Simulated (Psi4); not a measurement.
# Si5H10 (SMILES [SiH2]1[SiH2][SiH2][SiH2][SiH2]1): CAM-B3LYP/6-31G(d) (spherical functions)

Aim: the vertical ionisation energy of Si5H10 at CAM-B3LYP/6-31G* (spherical functions), from 2 runs. 

The results are computed with Psi4 1.11.

4 further runs of the same task are left out: 2 that didn't finish, 2 set aside as unsound or not needed.

**1. The molecule**

The species is Si5H10 (15 atoms), meant as a singlet with charge 0. SMILES: `[SiH2]1[SiH2][SiH2][SiH2][SiH2]1`. The coordinates come from a PBE0-D4/def2-TZVP relaxation. This is one conformer, not always the lowest.

Bond lengths: Si1–Si2 2.341 Å, Si2–Si3 2.341 Å, Si3–Si4 2.346 Å, Si1–Si5 2.350 Å, Si4–Si5 2.358 Å, Si1–H6 1.491 Å, Si1–H7 1.489 Å, Si2–H8 1.488 Å, Si2–H9 1.491 Å, Si3–H10 1.489 Å, Si3–H11 1.491 Å, Si4–H12 1.490 Å, Si4–H13 1.489 Å, Si5–H14 1.489 Å, Si5–H15 1.490 Å. Some angles: Si1–Si2–Si3 100.9°, Si2–Si1–Si5 103.6°, Si2–Si3–Si4 102.6°, Si3–Si4–Si5 105.3°, Si1–Si5–Si4 105.6°, Si1–Si2–H8 114.0°, Si1–Si2–H9 109.3°, Si3–Si2–H8 114.3°, Si3–Si2–H9 109.1°, Si2–Si1–H6 108.2°.

**2. Energy and gradient at CAM-B3LYP/6-31G(d) (spherical functions)**

The input, job.in:

```
memory 1600 MB

molecule {
  Si    -1.084060     1.459050     0.707660
  Si    -0.059090    -0.250640     1.935200
  Si     1.685310    -0.847370     0.493250
  Si     0.606660    -0.977730    -1.585910
  Si    -1.132210     0.611030    -1.483210
  H     -0.194180     2.654660     0.740620
  H     -2.428560     1.852980     1.210560
  H      0.385250     0.161940     3.294480
  H     -1.000910    -1.399120     2.063570
  H      2.395090    -2.100510     0.869400
  H      2.671440     0.270290     0.461680
  H      0.014450    -2.335600    -1.746080
  H      1.530020    -0.729740    -2.727130
  H     -0.952370     1.690690    -2.492650
  H     -2.436840    -0.059940    -1.741430
  units angstrom
  symmetry c1
  no_reorient
  no_com
}

set basis 6-31G*
set reference rks
set puream true
set e_convergence 1e-09
set d_convergence 1e-08
set scf_type pk
set dft_radial_points 99
set dft_spherical_points 590

gradient("cam-b3lyp")
```

Launch:

```sh
$ psi4 -n 1 job.in job.out
```

job.out:

```text
[...]
  Running in c1 symmetry.
[...]
  Nuclear repulsion =  495.901337890812158
[...]
  Multiplicity = 1
[...]
  Nalpha       = 40
  Nbeta        = 40
[...]
    Number of basis functions: 110
[...]
   @RKS iter   1: -1453.32438813531235   -6.08712e-01   2.37535e-03 ADIIS/DIIS
[...]
   @RKS iter   9: -1453.38810514123975   -2.84217e-11   5.09428e-09 DIIS
[...]
    Orbital Energies [Eh]
    ---------------------
    Doubly Occupied:
       1A    -66.179072     2A    -66.178751     3A    -66.178697
       4A    -66.178674     5A    -66.178653     6A     -5.347134
       7A     -5.346861     8A     -5.346812     9A     -5.346784
      10A     -5.346766    11A     -3.704974    12A     -3.704954
      13A     -3.704940    14A     -3.704747    15A     -3.704723
      16A     -3.704703    17A     -3.704675    18A     -3.704606
      19A     -3.704590    20A     -3.704579    21A     -3.704383
      22A     -3.704329    23A     -3.704279    24A     -3.704193
      25A     -3.704134    26A     -0.681070    27A     -0.620428
      28A     -0.620359    29A     -0.547449    30A     -0.543959
      31A     -0.443026    32A     -0.433303    33A     -0.420982
      34A     -0.420111    35A     -0.394929    36A     -0.389267
[...]
  @RKS Final Energy: -1453.38810514123975
   => Energetics <=
    Nuclear Repulsion Energy =            495.9013378908121581
    One-Electron Energy =               -3001.8257495517232201
    Two-Electron Energy =                1134.5478158641767550
    DFT Exchange-Correlation Energy =     -82.0115093445054555
    Empirical Dispersion Energy =           0.0000000000000000
    VV10 Nonlocal Energy =                  0.0000000000000000
    Total Energy =                      -1453.3881051412397483
[...]
 Multipole Moments:
 ------------------------------------------------------------------------------------
     Multipole            Electronic (a.u.)      Nuclear  (a.u.)        Total (a.u.)
 ------------------------------------------------------------------------------------
 L = 1.  Multiply by 2.5417464519 to convert [e a0] to [Debye]
 Dipole X            :         -0.4002307            0.4080486            0.0078178
 Dipole Y            :          0.1367778           -0.1390649           -0.0022871
 Dipole Z            :         -1.6154303            1.6457247            0.0302943
 Magnitude           :                                                    0.0313703
[...]
  -Total Gradient:
     Atom            X                  Y                   Z
    ------   -----------------  -----------------  -----------------
       1        0.000999360191    -0.001071960653    -0.000336037545
       2       -0.000139414787    -0.000007491469    -0.001675913400
       3       -0.001297583891     0.000896375984    -0.000314672314
       4       -0.000172613705     0.000455554293     0.001153490677
       5        0.000571102175    -0.000264901108     0.001005439530
       6        0.000854463585     0.000284500662    -0.000226679813
       7       -0.000838731072    -0.000111815118     0.000237361684
       8        0.000439404967     0.000460788454     0.000625344554
       9       -0.000505753105    -0.000576933986    -0.000455755683
      10        0.000095176302    -0.000859352933     0.000209716069
      11        0.000086447877     0.000893889247    -0.000167809255
      12       -0.000628161429    -0.000550182365     0.000396895844
[...]
```

It took 82 s on 1 thread of Intel Xeon Platinum 8488C (Sapphire Rapids), shared host; peak memory 0.73 GiB.

**3. The doublet cation: the energy at UCAM-B3LYP/6-31G(d) (spherical functions)**

The input, job.py:

```python
import psi4

psi4.set_memory('1600 MB')
psi4.set_num_threads(1)
psi4.core.set_output_file('output.dat', False)

geom = psi4.geometry("""
1 2
Si    -1.084060     1.459050     0.707660
Si    -0.059090    -0.250640     1.935200
Si     1.685310    -0.847370     0.493250
Si     0.606660    -0.977730    -1.585910
Si    -1.132210     0.611030    -1.483210
H     -0.194180     2.654660     0.740620
H     -2.428560     1.852980     1.210560
H      0.385250     0.161940     3.294480
H     -1.000910    -1.399120     2.063570
H      2.395090    -2.100510     0.869400
H      2.671440     0.270290     0.461680
H      0.014450    -2.335600    -1.746080
H      1.530020    -0.729740    -2.727130
H     -0.952370     1.690690    -2.492650
H     -2.436840    -0.059940    -1.741430
symmetry c1
no_reorient
no_com
""")

options = {'basis': '6-31G*', 'reference': 'uks', 'puream': True, 'e_convergence': 1e-09, 'd_convergence': 1e-08, 'scf_type': 'pk', 'dft_radial_points': 99, 'dft_spherical_points': 590, 'maxiter': 100}
psi4.set_options(options)

energy_value, wavefunction = psi4.energy('cam-b3lyp', return_wfn=True)
psi4.oeprop(wavefunction, 'QUADRUPOLE', 'DIPOLE', 'WIBERG_LOWDIN_INDICES', title='CAM-B3LYP')
print(f'total energy {energy_value:.8f} hartree = {energy_value * 27.211386:.5f} eV')
for k, v in sorted(psi4.core.scalar_variables().items()):
    print(f'{k:45s} {v:18.10f}')
```

Launch:

```sh
$ python job.py
```

output.dat:

```text
[...]
  Running in c1 symmetry.
[...]
  Nuclear repulsion =  495.901337890812158
[...]
  Multiplicity = 2
[...]
  Nalpha       = 40
  Nbeta        = 39
[...]
    Number of basis functions: 110
[...]
   @UKS iter   1: -1453.01637798622551   -3.00702e-01   1.47315e-03 DIIS/ADIIS
[...]
   @UKS iter  20: -1453.04395178571053   -2.29193e-10   6.14540e-09 DIIS
[...]
   @S^2 Observed:                7.586433496E-01
[...]
    Orbital Energies [Eh]
    ---------------------
    Alpha Occupied:
       1A    -66.387496     2A    -66.376049     3A    -66.367786
       4A    -66.348085     5A    -66.342646     6A     -5.556007
       7A     -5.544617     8A     -5.536379     9A     -5.516697
      10A     -5.511254    11A     -3.918585    12A     -3.911687
      13A     -3.911574    14A     -3.906389    15A     -3.900564
      16A     -3.900504    17A     -3.897562    18A     -3.892544
      19A     -3.892504    20A     -3.876255    21A     -3.873603
      22A     -3.873426    23A     -3.870117    24A     -3.868603
      25A     -3.868144    26A     -0.873201    27A     -0.805037
      28A     -0.798923    29A     -0.726444    30A     -0.711192
      31A     -0.616649    32A     -0.610632    33A     -0.590352
      34A     -0.586672    35A     -0.560447    36A     -0.555839
[...]
  @UKS Final Energy: -1453.04395178571053
   => Energetics <=
    Nuclear Repulsion Energy =            495.9013378908121581
    One-Electron Energy =               -2987.2955728742344945
    Two-Electron Energy =                1120.1881560056974649
    DFT Exchange-Correlation Energy =     -81.8378728079857041
    Empirical Dispersion Energy =           0.0000000000000000
    VV10 Nonlocal Energy =                  0.0000000000000000
    Total Energy =                      -1453.0439517857105329
[...]
 Multipole Moments:
 ------------------------------------------------------------------------------------
     Multipole            Electronic (a.u.)      Nuclear  (a.u.)        Total (a.u.)
 ------------------------------------------------------------------------------------
 L = 1.  Multiply by 2.5417464519 to convert [e a0] to [Debye]
 Dipole X            :         -0.2375739            0.4080486            0.1704746
 Dipole Y            :          0.1016288           -0.1390649           -0.0374361
 Dipole Z            :         -1.0260048            1.6457247            0.6197199
 Magnitude           :                                                    0.6438290
 L = 2.  Multiply by 1.3450342976 to convert [e a0^2] to [Debye ang]
 Quadrupole XX       :       -431.2944652          387.4949247          -43.7995405
 Quadrupole XY       :        246.8774187         -251.3852554           -4.5078368
[...]
```

The script printed:

```text
total energy -1453.04395179 hartree = -39539.33985 eV
CURRENT ENERGY                                  -1453.0439517857
CURRENT REFERENCE ENERGY                        -1453.0439517857
DD SOLVATION ENERGY                                 0.0000000000
DFT FUNCTIONAL TOTAL ENERGY                     -1453.0439517857
DFT TOTAL ENERGY                                -1453.0439517857
DFT VV10 ENERGY                                     0.0000000000
DFT XC ENERGY                                     -81.8378728080
GRID ELECTRONS ALPHA                               39.9999991582
GRID ELECTRONS BETA                                38.9999992974
GRID ELECTRONS TOTAL                               78.9999984556
NUCLEAR REPULSION ENERGY                          495.9013378908
ONE-ELECTRON ENERGY                             -2987.2955728742
PCM POLARIZATION ENERGY                             0.0000000000
PE ENERGY                                           0.0000000000
SCF ITERATION ENERGY                            -1453.0439517857
SCF ITERATIONS                                     20.0000000000
SCF TOTAL ENERGY                                -1453.0439517857
TWO-ELECTRON ENERGY                              1120.1881560057
XC GRID RADIAL POINTS                              99.0000000000
XC GRID SPHERICAL POINTS                          590.0000000000
XC GRID TOTAL POINTS                           816972.0000000000
```

Run time: 1.8 min. Hardware: 1 thread of Intel Xeon Platinum 8488C (Sapphire Rapids), shared host; peak memory 0.73 GiB.

**4. Results**

At CAM-B3LYP/6-31G* (spherical functions):

| quantity | value |
| --- | --- |
| singlet Si5H10: total energy | -1453.38811 Eh |
| singlet Si5H10: dipole moment | 0.08 D |
| singlet Si5H10: HOMO energy | -8.74 eV |
| singlet Si5H10: LUMO energy | 0.54 eV |
| singlet Si5H10: HOMO–LUMO gap | 9.28 eV |
| singlet Si5H10: largest force on an atom | 0.086 eV/Å |
| doublet cation: total energy | -1453.04395 Eh |
| doublet cation: HOMO energy (highest over α and β) | -13.26 eV |
| doublet cation: LUMO energy (lowest over α and β) | -9.99 eV |
| doublet cation: ⟨S²⟩ | 0.759 |
| vertical ionisation energy (to the doublet cation) | 9.365 eV |

What this shows: The vertical ionisation energy comes to 9.36 eV (904 kJ/mol). The negative HOMO energy of the first species, 8.74 eV, lies 0.63 eV below that difference.
